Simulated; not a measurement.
**LuTi6: one candidate of a structure search**

The task: take a trial cell of LuTi6 to zero force and stress.

Computed with an electronic-structure code (DFT PBE, scalar-relativistic, plane waves, PAW, unless a step's input says otherwise).

## 1. The starting structure

The structure is cubic, space group Pm-3m (No. 221). The conventional cell has a = 4.664 Å, b = 4.664 Å, c = 4.664 Å, α = 90.00°, β = 90.00°, γ = 90.00°. Lu (site symmetry m-3m) has 24 Ti at 3.42 Å as nearest neighbours. Ti (site symmetry 4mm) has 5 Ti at 1.84 to 2.00 Å as nearest neighbours.

Coordinates:

```
Lu Ti
1.0
     4.66353    0.00000    0.00000
     0.00000    4.66353    0.00000
     0.00000    0.00000    4.66353
Lu Ti
1 6
Direct
  0.00000 0.00000 0.00000
  0.19750 0.50000 0.50000
  0.50000 0.19750 0.50000
  0.80250 0.50000 0.50000
  0.50000 0.80250 0.50000
  0.50000 0.50000 0.19750
  0.50000 0.50000 0.80250
```

A structure generator made this guess: species swapped into a database cell of LaB6 (Pm-3m, No. 221), with Lu on the La sites and Ti on the B sites. The dimensions are guesses.

## 2. Probe: one point on a coarse mesh

Contents of input.yaml:

```yaml
crystal:
  lattice:
    - [4.66352539, 0.0, 0.0]
    - [0.0, 4.66352539, 0.0]
    - [0.0, 0.0, 4.66352539]
  atoms:
    - { symbol: Lu, position: [0.0, 0.0, 0.0] }
    - { symbol: Ti, position: [0.19750001, 0.5, 0.5] }
    - { symbol: Ti, position: [0.5, 0.19750001, 0.5] }
    - { symbol: Ti, position: [0.80249999, 0.5, 0.5] }
    - { symbol: Ti, position: [0.5, 0.80249999, 0.5] }
    - { symbol: Ti, position: [0.5, 0.5, 0.19750001] }
    - { symbol: Ti, position: [0.5, 0.5, 0.80249999] }
basis:
  ecutwfc: 420
kpoints:
  mp_grid: { grid: [4, 4, 4] }
hamiltonian:
  xc: pbe
scf:
  occupations: { method: gaussian, width: 0.1 }
  lower_state_search: "off"
output:
  forces: true
  stress: true
  eigenvalues: true
```

Command:

```
> dft run input.yaml --threads 1 --pin off --max-ram 2048MiB --backend cpu --events-out ev --progress --plain --runs-dir out
```

The program printed, cut to the lines that bear on the results:

```text
Warning: RAYON_NUM_THREADS=1 ignored (pool sized by the plan → 1); use --threads N
[...]
Pseudopotentials: kind: paw
Pseudopotential: Lu, paw, valence charge 25, recommended cutoff 420 eV (normal), Lu.paw
Pseudopotential: Ti, paw, valence charge 12, recommended cutoff 420 eV (normal), Ti.paw
Functional definition: PBE
[...]
Crystal: 7 atoms, lattice volume = 101.425 Å³
Basis set: ecut = 420 eV, 1935 PW (Γ), exchange–correlation on 64×64×64 points (8 copies of the dense FFT grid, shifted against one another)
Bands: 59, of which v1, the nominal top of the filled ones, is band 49 counted from 1 (48 counted from 0)
Symmetry: 48 space group operations
Space group: Pm-3m (ITA 221), of the structure as read, at distance tolerance 4.7e-5 Å
[...]
Free energy (F): -29699.970216 eV
[...]
E sigma→0 (E₀):  -29699.943814 eV
Entropy (-TS):   -0.052803 eV (-7.543 meV/atom)
Fermi energy:    17.527872 eV
[...]
--- Forces (eV/Å), atoms counted from 1 ---
  atom   1  Lu    -0.00000000    -0.00000000     0.00000000
  atom   2  Ti    -9.38656911    -0.00000000     0.00000000
  atom   3  Ti     0.00000000    -9.38656911     0.00000000
  atom   4  Ti     9.38656911     0.00000000     0.00000000
  atom   5  Ti    -0.00000000     9.38656911    -0.00000000
  atom   6  Ti     0.00000000     0.00000000    -9.38656911
  atom   7  Ti     0.00000000     0.00000000     9.38656911
[...]
--- Stress (GPa, compression-positive) ---
       96.318466       0.000000      -0.000000
        0.000000      96.318466       0.000000
       -0.000000       0.000000      96.318466
  P = ⅓ Tr σ = 96.3185 GPa (963.185 kbar)
--- Band table (eV; the first three rows and the last of 10) ---
[...]
```

It took 5 s on 1 thread of Arm Neoverse V2, shared host; peak memory 0.38 GiB.

The probe gives pressure 96.3 GPa, largest force 9.39 eV/Å, gap on this mesh none (metal). A cheap, loose relaxation comes first.

[end of part 1 of 3]
